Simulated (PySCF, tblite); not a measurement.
**C2HBrF4Si: geometry, infrared bands and NMR shifts**

Wanted: the infrared bands and NMR shifts of C2HBrF4Si (`FC(F)=C(F)[Si@H](F)Br`), by calculation.

Computed with tblite 0.8.0 and PySCF 2.14.0, with density-fitted response routines of our own, on a single molecule in the gas phase. Atoms count from 0, in the outputs and in this text.

## 1. Starting geometry

9 atoms, charge 0, multiplicity 1; geometry from: force field or distance geometry start.

Bonds of the start (Å): F0–C1 1.35, C1–F2 1.39, C1–C3 1.33, C3–F4 1.36, C3–Si5 1.85, Si5–F6 1.67, Si5–Br7 2.23, Si5–H8 1.47.

## 2. Relaxing the molecule with GFN2-xTB

Job settings and geometry (Å):

```
{"job": {"kind": "relax", "xc": "GFN2-xTB", "basis": "xTB"}, "charge": 0, "multiplicity": 1}
F      1.511700    -0.580600    -1.383200
C      1.467800    -0.393800    -0.046500
F      2.626600    -0.653900     0.680700
C      0.390100     0.016100     0.614800
F      0.472700     0.150700     1.963700
Si    -1.216400     0.380700    -0.220200
F     -2.274100     1.010500     0.913000
Br    -2.010300    -1.371600    -1.352300
H     -0.954400     1.447800    -1.195100
```

On the command line:

```sh
OMP_NUM_THREADS=1 python probes_run.py task.json out
```

This one command runs all jobs of the session in turn.

Log:

```text
step      E/eV     max force
  0    -805.13467    2.344
  1    -805.34471    1.066
  2    -805.42232    1.077
  3    -805.45868    0.658
  4    -805.48850    0.462
  5    -805.49775    0.402
  6    -805.52099    0.540
  7    -805.52925    0.335
  8    -805.53379    0.201
  9    -805.53777    0.213
 10    -805.54064    0.215
 11    -805.54188    0.110
 12    -805.54227    0.055
 13    -805.54255    0.058
 14    -805.54289    0.068
 15    -805.54314    0.057
 16    -805.54326    0.030
 17    -805.54332    0.029
 18    -805.54341    0.033
 19    -805.54355    0.059
 20    -805.54373    0.067
 21    -805.54387    0.046
 22    -805.54394    0.020
 23    -805.54397    0.021
 24    -805.54401    0.023
 25    -805.54406    0.033
 26    -805.54412    0.031
 27    -805.54417    0.019
 28    -805.54422    0.020
 29    -805.54428    0.024
 30    -805.54433    0.020
 31    -805.54435    0.012
 32    -805.54436    0.012
 33    -805.54438    0.012
 34    -805.54440    0.021
 35    -805.54444    0.029
 36    -805.54448    0.025
 37    -805.54451    0.015
 38    -805.54452    0.016
 39    -805.54454    0.016
 40    -805.54457    0.029
 41    -805.54464    0.043
 42    -805.54474    0.047
 43    -805.54484    0.032
 44    -805.54493    0.029
 45    -805.54500    0.034
 46    -805.54511    0.048
 47    -805.54532    0.073
 48    -805.54564    0.084
 49    -805.54599    0.067
 50    -805.54627    0.065
 51    -805.54655    0.049
 52    -805.54682    0.076
 53    -805.54644    0.156
 54    -805.54723    0.050
 55    -805.54736    0.029
 56    -805.54761    0.038
 57    -805.54770    0.039
 58    -805.54802    0.030
 59    -805.54808    0.011
 60    -805.54809    0.016
 61    -805.54810    0.011
 62    -805.54812    0.010
 63    -805.54815    0.015
 64    -805.54820    0.028
 65    -805.54827    0.031
 66    -805.54832    0.031
 67    -805.54842    0.014
 68    -805.54845    0.012
 69    -805.54845    0.026
 70    -805.54849    0.017
 71    -805.54851    0.011
 72    -805.54853    0.014
 73    -805.54855    0.017
 74    -805.54857    0.018
 75    -805.54859    0.012
 76    -805.54862    0.014
 77    -805.54863    0.005
```

The steps of the relaxation: (not every step is listed)

| step | energy from step 0 (eV) | largest force (eV/Å) |
| --- | --- | --- |
| 0 | 0.0000 | 2.3441 |
| 1 | -0.2100 | 1.0658 |
| 2 | -0.2876 | 1.0771 |
| 3 | -0.3240 | 0.6581 |
| 4 | -0.3538 | 0.4619 |
| 5 | -0.3631 | 0.4023 |
| 6 | -0.3863 | 0.5401 |
| 7 | -0.3946 | 0.3350 |
| 8 | -0.3991 | 0.2010 |
| 14 | -0.4082 | 0.0679 |
| 20 | -0.4091 | 0.0666 |
| 26 | -0.4094 | 0.0307 |
| 32 | -0.4097 | 0.0117 |
| 38 | -0.4099 | 0.0155 |
| 44 | -0.4103 | 0.0289 |
| 50 | -0.4116 | 0.0650 |
| 56 | -0.4129 | 0.0380 |
| 62 | -0.4135 | 0.0103 |
| 68 | -0.4138 | 0.0116 |
| 72 | -0.4139 | 0.0137 |
| 73 | -0.4139 | 0.0170 |
| 74 | -0.4139 | 0.0185 |
| 75 | -0.4139 | 0.0122 |
| 76 | -0.4139 | 0.0141 |
| 77 | -0.4140 | 0.0052 |

Close pairs (by a distance rule), those that changed most:

| bond | before (Å) | after (Å) | change (Å) |
| --- | --- | --- | --- |
| Si5–F6 | 1.673 | 1.593 | -0.080 |
| C1–F2 | 1.393 | 1.317 | -0.075 |
| Si5–Br7 | 2.232 | 2.183 | -0.049 |
| C3–Si5 | 1.847 | 1.889 | +0.042 |
| Si5–H8 | 1.469 | 1.439 | -0.030 |
| F0–C1 | 1.350 | 1.329 | -0.021 |
| C3–F4 | 1.358 | 1.345 | -0.013 |
| C1–C3 | 1.329 | 1.326 | -0.004 |

The final coordinates are the input of the step that follows.

## 3. Infrared spectrum with GFN2-xTB

Job settings and geometry (Å):

```
{"job": {"kind": "ir", "xc": "GFN2-xTB", "basis": "xTB"}, "charge": 0, "multiplicity": 1}
F      1.689181    -0.107179    -1.279747
C      1.540216    -0.286527     0.028751
F      2.683167    -0.627638     0.588226
C      0.364466    -0.120148     0.617732
F      0.270869    -0.312408     1.945422
Si    -1.192468     0.394323    -0.319775
F     -2.086386     1.184787     0.736016
Br    -2.340203    -1.369546    -0.899082
H     -0.915281     1.250330    -1.442722
```

Log:

```text
mode    cm-1     km/mol
  1       9.3      1.23
  2      67.8      2.91
  3     105.5      7.59
  4     147.8      6.79
  5     167.2      9.25
  6     188.7     22.25
  7     274.1     27.22
  8     352.4      5.05
  9     399.4     54.54
 10     453.9     18.64
 11     487.2     33.34
 12     494.9     33.82
 13     623.2    134.30
 14     639.1     39.28
 15     665.3    292.59
 16     869.3    221.82
 17    1022.4     70.89
 18    1179.8    211.87
 19    1203.1    204.05
 20    1735.9    258.60
 21    2479.9    166.59
```

The strongest bands and the atoms that carry them (share of the mass-weighted mode):

| cm⁻¹ | km/mol | atoms |
| --- | --- | --- |
| 623 | 134.3 | H8 87 % |
| 665 | 292.6 | H8 67 %, Si5 15 % |
| 869 | 221.8 | F6 57 %, Si5 41 % |
| 1022 | 70.9 | C3 41 %, F2 25 %, C1 16 %, F0 13 % |
| 1180 | 211.9 | C3 57 %, F4 23 %, C1 11 % |
| 1203 | 204.1 | C1 64 %, C3 13 %, F0 11 % |
| 1736 | 258.6 | C1 56 %, C3 41 % |
| 2480 | 166.6 | H8 97 % |

## 4. NMR shieldings: PBE0/pcSseg-1

Same as in step 3 but for these lines:

```diff
@@ -1,2 +1,2 @@
-{"job": {"kind": "ir", "xc": "GFN2-xTB", "basis": "xTB"}, "charge": 0, "multiplicity": 1}
+{"job": {"kind": "nmr", "xc": "PBE0", "basis": "pcSseg-1"}, "charge": 0, "multiplicity": 1}
 F      1.689181    -0.107179    -1.279747
```

Level: GIAO PBE0/pcSseg-1 NMR shielding, non-relativistic, gas phase.

Log:

```text
coarse grid: 47776 points
cycle   1  E = -3338.5466191761  dE =  3.228e-02  |g| = 1.112e+00  |ddm| = 3.040e+00
cycle   2  E = -3338.3453545490  dE =  2.013e-01  |g| = 1.485e+00  |ddm| = 1.585e+00
cycle   3  E = -3338.6814304069  dE = -3.361e-01  |g| = 2.392e-01  |ddm| = 1.151e+00
cycle   4  E = -3338.6892109264  dE = -7.781e-03  |g| = 6.166e-02  |ddm| = 1.814e-01
cycle   5  E = -3338.6896477748  dE = -4.368e-04  |g| = 2.457e-02  |ddm| = 5.540e-02
cycle   6  E = -3338.6897381163  dE = -9.034e-05  |g| = 4.457e-03  |ddm| = 1.849e-02
cycle   7  E = -3338.6897413779  dE = -3.262e-06  |g| = 1.925e-03  |ddm| = 4.754e-03
final grid: 99208 points
cycle   8  E = -3338.6896477054  dE =  1.365e-06  |g| = 3.124e-03  |ddm| = 3.741e-03
cycle   9  E = -3338.6896435175  dE =  4.188e-06  |g| = 5.234e-03  |ddm| = 6.056e-03
cycle  10  E = -3338.6896499222  dE = -6.405e-06  |g| = 3.111e-04  |ddm| = 3.952e-03
cycle  11  E = -3338.6896499382  dE = -1.600e-08  |g| = 2.526e-05  |ddm| = 2.299e-04
cycle  12  E = -3338.6896499383  dE = -9.368e-11  |g| = 6.563e-06  |ddm| = 2.286e-05
converged SCF energy = -3338.6896499383

GIAO shielding tensors (ppm)
atom      isotropic    diamagn.    paramagn.     s11        s22        s33       span
  0 F      289.248     473.786    -184.539    254.369    279.363    334.011     79.642
  1 C       13.305     249.507    -236.202    -64.353     48.013     56.254    120.607
  2 F      250.099     469.905    -219.806    198.232    270.170    281.896     83.664
  3 C       52.106     255.130    -203.023     13.058     52.621     90.639     77.581
  4 F      390.006     469.771     -79.765    308.186    392.689    469.142    160.956
  5 Si     348.939     875.856    -526.916    305.408    356.799    384.611     79.203
  6 F      338.097     466.523    -128.426    293.122    322.317    398.851    105.729
  7 Br    2509.179    3124.385    -615.206   2132.499   2576.454   2818.583    686.084
  8 H       25.875      27.915      -2.040     22.604     23.183     31.836      9.232
```

Run time: 44 s. Hardware: 1 thread of Arm Neoverse N1, shared host; peak memory 0.84 GiB.

The references, computed at this level on geometries of the same kind, shield at (ppm): 1H TMS 31.72, 13C TMS 186.9, 29Si TMS 349.2, 19F CFCl3 170.9, 79Br HBr 2622. Their shielding less the atom's gives the shift. The references are single molecules in the gas phase, so shifts against H2O, NH3, PH3, H3PO4 or CFCl3 are not on the usual liquid scales and can be off by tens of ppm.

| atoms | environment | σ (ppm) | δ (ppm) | δ scaled to CDCl3 |
| --- | --- | --- | --- | --- |
| C1 | fully substituted alkene carbon | 13.3 | 173.6 | 167.5 |
| C3 | fully substituted alkene carbon | 52.1 | 134.8 | 129.7 |
| H8 | hydrogen on a silicon bonded to C, Br, F | 25.87 | 5.84 | – |
| F2 | vinylic fluorine | 250.1 | -79.2 | – |
| F0 | vinylic fluorine | 289.2 | -118.3 | – |
| F6 | fluorine bonded to Si | 338.1 | -167.2 | – |
| F4 | vinylic fluorine | 390.0 | -219.1 | – |
| Si5 | silicon bonded to C, Br, F, H | 348.9 | 0.2 | – |
| Br7 | bromine bonded to Si | 2509 | 113 | – |

The scaled column applies a straight-line fit of computed shieldings to shifts measured in CDCl3, with any fitted terms for Cl, Br or S neighbours, and one for carbons that bear F (root-mean-square error 0.16 ppm for H, 1.9 ppm for C).

The run also stored atomic charges by several schemes (e):

| atoms | Mulliken | IAO | Hirshfeld | ESP fit |
| --- | --- | --- | --- | --- |
| F0 | -0.24 | -0.24 | -0.05 | -0.14 |
| C1 | 0.58 | 0.54 | 0.16 | 0.35 |
| F2 | -0.22 | -0.22 | -0.05 | -0.11 |
| C3 | -0.15 | -0.12 | -0.07 | -0.03 |
| F4 | -0.26 | -0.25 | -0.08 | -0.11 |
| Si5 | 1.07 | 1.16 | 0.41 | 0.22 |
| F6 | -0.39 | -0.52 | -0.19 | -0.15 |
| Br7 | -0.32 | -0.22 | -0.08 | -0.07 |

Mayer bond orders: F0–C1 1.00, C1–F2 1.05, C1–C3 1.69, C3–F4 0.92, C3–Si5 0.85, Si5–F6 0.97, Si5–Br7 1.00.

## 5. Summary of results

| quantity | value |
| --- | --- |
| strongest single infrared mode (GFN2-xTB) | 665 cm⁻¹, 293 km/mol |
| zero-point energy (GFN2-xTB) | 19.4 kcal/mol |
| 13C shifts against TMS (PBE0/pcSseg-1) | 173.6, 134.8 ppm |
| 1H shifts against TMS (PBE0/pcSseg-1) | 5.84 ppm |
| 19F shifts against CFCl3 (PBE0/pcSseg-1) | -79.2, -118.3, -167.2, -219.1 ppm |
| 29Si shifts against TMS (PBE0/pcSseg-1) | 0.2 ppm |
| 79Br shifts against HBr (PBE0/pcSseg-1) | 113 ppm |

In words: The optimisation took 77 steps and gained 0.414 eV; among the close pairs (by a distance rule), Si5–F6 changed most, from 1.673 to 1.593 Å. No mode is imaginary among the 21: a minimum at this level. The strongest single mode, at 665 cm⁻¹, moves mainly H8. Unscaled tight-binding wavenumbers are off by several per cent, some by more. Its intensities can rank the bands wrongly. At PBE0/pcSseg-1: The largest span, 686 ppm, is at Br7, where the paramagnetic term is -615 ppm. Spin-orbit coupling is left out, which matters for shieldings and couplings at and beside the heavy atoms.
